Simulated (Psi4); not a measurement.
# Si2NH6F (SMILES F[SiH2]N[SiH3]) at TPSS/def2-TZVPP (density fitting, sweep point 4)

What is the vertical ionisation energy of Si2NH6F at TPSS/def2-TZVPP (density fitting, sweep point 4)? 

Program for the calculation: Psi4 1.11.

## Step 1: Starting point

Si2NH6F has 10 atoms, charge 0, and is taken as a singlet. As SMILES, `F[SiH2]N[SiH3]`. Geometry: relaxed at PBE0-D4/def2-TZVP. This is one conformer, not always the lowest.

Bond lengths: F1–Si2 1.602 Å, Si2–N3 1.706 Å, N3–Si4 1.733 Å, Si2–H5 1.480 Å, Si2–H6 1.478 Å, N3–H7 1.011 Å, Si4–H8 1.487 Å, Si4–H9 1.487 Å, Si4–H10 1.483 Å. Some angles: F1–Si2–N3 112.6°, Si2–N3–Si4 128.2°, F1–Si2–H5 106.0°, F1–Si2–H6 106.5°, N3–Si2–H5 109.3°, N3–Si2–H6 108.9°, Si2–N3–H7 115.6°, Si4–N3–H7 115.9°, N3–Si4–H8 110.9°, N3–Si4–H9 112.0°.

## Step 2: A single-point energy at TPSS/def2-TZVPP (density fitting, sweep point 4)

The input, input.in:

```
memory 1600 MB

molecule m {
  0 1
  F     -1.561500     0.994300    -1.776700
  Si    -0.375000     1.301800    -0.745900
  N      0.514800    -0.094800    -0.335900
  Si     0.194800    -1.236100     0.928700
  H      0.517200     2.267200    -1.426700
  H     -1.010100     1.839400     0.475900
  H      1.264300    -0.336200    -0.970000
  H      1.391500    -1.422100     1.791600
  H     -0.186300    -2.569800     0.392000
  H     -0.924400    -0.683300     1.730300
  symmetry c1
}

set basis def2-TZVPP
set puream true
set scf_type df
set dft_radial_points 99
set dft_spherical_points 590

result = energy("tpss")
```

Command:

```bash
$ psi4 -n 1 input.in input.out
```

input.out:

```text
[...]
  Running in c1 symmetry.
[...]
  Nuclear repulsion =  227.547223708042310
[...]
  Multiplicity = 1
[...]
  Nalpha       = 25
  Nbeta        = 25
[...]
    Number of basis functions: 230
[...]
   @DF-RKS iter   1:  -737.03254750626832   -1.24434e-01   4.62476e-03 ADIIS/DIIS
[...]
   @DF-RKS iter   9:  -737.45841637191177   -6.32213e-08   3.49860e-07 DIIS
[...]
    Orbital Energies [Eh]
    ---------------------
    Doubly Occupied:
       1A    -65.705300     2A    -65.684631     3A    -24.393727
       4A    -14.095486     5A     -5.137621     6A     -5.120429
       7A     -3.513385     8A     -3.511536     9A     -3.510260
      10A     -3.495291    11A     -3.493852    12A     -3.493489
      13A     -1.103812    14A     -0.803047    15A     -0.517275
      16A     -0.504024    17A     -0.434098    18A     -0.401291
      19A     -0.391790    20A     -0.377956    21A     -0.337879
      22A     -0.332567    23A     -0.319954    24A     -0.302533
      25A     -0.252365
[...]
  @DF-RKS Final Energy:  -737.45841637191177
   => Energetics <=
    Nuclear Repulsion Energy =            227.5472237080423099
    One-Electron Energy =               -1473.4764102963215464
    Two-Electron Energy =                 570.1565117631612338
    DFT Exchange-Correlation Energy =     -61.6857415467938281
    Empirical Dispersion Energy =           0.0000000000000000
    VV10 Nonlocal Energy =                  0.0000000000000000
    Total Energy =                       -737.4584163719117669
[...]
 Multipole Moments:
 ------------------------------------------------------------------------------------
     Multipole            Electronic (a.u.)      Nuclear  (a.u.)        Total (a.u.)
 ------------------------------------------------------------------------------------
 L = 1.  Multiply by 2.5417464519 to convert [e a0] to [Debye]
 Dipole X            :         -3.1419102            3.7681617            0.6262515
 Dipole Y            :          2.5746729           -2.7034929           -0.1288201
 Dipole Z            :         -4.9861952            5.1070297            0.1208344
 Magnitude           :                                                    0.6506816
[...]
```

It took 59 s on 1 thread of Intel Xeon 6975P-C (Granite Rapids), shared host; peak memory 1.4 GiB.

## Step 3: The doublet cation at the same level

The input, job.in:

```
memory 1600 MB

molecule mol {
  1 2
  F     -1.561500     0.994300    -1.776700
  Si    -0.375000     1.301800    -0.745900
  N      0.514800    -0.094800    -0.335900
  Si     0.194800    -1.236100     0.928700
  H      0.517200     2.267200    -1.426700
  H     -1.010100     1.839400     0.475900
  H      1.264300    -0.336200    -0.970000
  H      1.391500    -1.422100     1.791600
  H     -0.186300    -2.569800     0.392000
  H     -0.924400    -0.683300     1.730300
  units angstrom
  symmetry c1
}

set {
  basis def2-TZVPP
  reference uks
  puream true
  scf_type df
  dft_radial_points 99
  dft_spherical_points 590
  maxiter 100
}

e, wfn = energy('tpss', return_wfn=True)
```

Command:

```bash
$ psi4 job.in job.out -n 1
```

job.out:

```text
[...]
  Running in c1 symmetry.
[...]
  Nuclear repulsion =  227.547223708042310
[...]
  Multiplicity = 2
[...]
  Nalpha       = 25
  Nbeta        = 24
[...]
    Number of basis functions: 230
[...]
   @DF-UKS iter   1:  -736.66135250730554    2.46761e-01   4.40056e-03 ADIIS/DIIS
[...]
   @DF-UKS iter  12:  -737.09226161345214   -2.76341e-07   9.88324e-07 DIIS
[...]
   @S^2 Observed:                7.561265191E-01
[...]
    Orbital Energies [Eh]
    ---------------------
    Alpha Occupied:
       1A    -65.914223     2A    -65.911196     3A    -24.588474
       4A    -14.408577     5A     -5.352158     6A     -5.345269
       7A     -3.727838     8A     -3.725597     9A     -3.723827
      10A     -3.721503    11A     -3.719784    12A     -3.716278
      13A     -1.294462    14A     -1.097614    15A     -0.758947
      16A     -0.746657    17A     -0.659798    18A     -0.622895
      19A     -0.616593    20A     -0.574710    21A     -0.572926
      22A     -0.540357    23A     -0.534979    24A     -0.532661
      25A     -0.491103
    Alpha Virtual:
[...]
  @DF-UKS Final Energy:  -737.09226161345214
   => Energetics <=
    Nuclear Repulsion Energy =            227.5472237080423099
    One-Electron Energy =               -1462.3017867647913590
    Two-Electron Energy =                 559.0343277405736444
    DFT Exchange-Correlation Energy =     -61.3720262972767117
    Empirical Dispersion Energy =           0.0000000000000000
    VV10 Nonlocal Energy =                  0.0000000000000000
    Total Energy =                       -737.0922616134521377
  UHF NO Occupations:
  HONO-2 :   23  A 1.9994281
  HONO-1 :   24  A 1.9982627
[...]
 Multipole Moments:
 ------------------------------------------------------------------------------------
     Multipole            Electronic (a.u.)      Nuclear  (a.u.)        Total (a.u.)
 ------------------------------------------------------------------------------------
 L = 1.  Multiply by 2.5417464519 to convert [e a0] to [Debye]
 Dipole X            :         -2.2659070            3.7681617            1.5022547
 Dipole Y            :          1.5825237           -2.7034929           -1.1209692
 Dipole Z            :         -4.2119363            5.1070297            0.8950933
 Magnitude           :                                                    2.0771455
[...]
```

Run time: 2 min. Hardware: 1 thread of Intel Xeon 6975P-C (Granite Rapids), shared host; peak memory 1.4 GiB.

## Step 4: What came out

Level: TPSS/def2-TZVPP (density fitting, sweep point 4).

```
                                          quantity          value
                     singlet Si2NH6F: total energy  -737.45842 Eh
                    singlet Si2NH6F: dipole moment         1.65 D
                      singlet Si2NH6F: HOMO energy       -6.87 eV
                      singlet Si2NH6F: LUMO energy       -0.59 eV
                    singlet Si2NH6F: HOMO–LUMO gap        6.28 eV
                      doublet cation: total energy  -737.09226 Eh
doublet cation: HOMO energy (highest over α and β)      -13.31 eV
 doublet cation: LUMO energy (lowest over α and β)      -12.99 eV
                              doublet cation: ⟨S²⟩          0.756
vertical ionisation energy (to the doublet cation)       9.964 eV
```

In words: The vertical ionisation energy comes to 9.96 eV (961 kJ/mol). −ε(HOMO) before ionisation, 6.87 eV, is 3.10 eV below this ionisation energy.
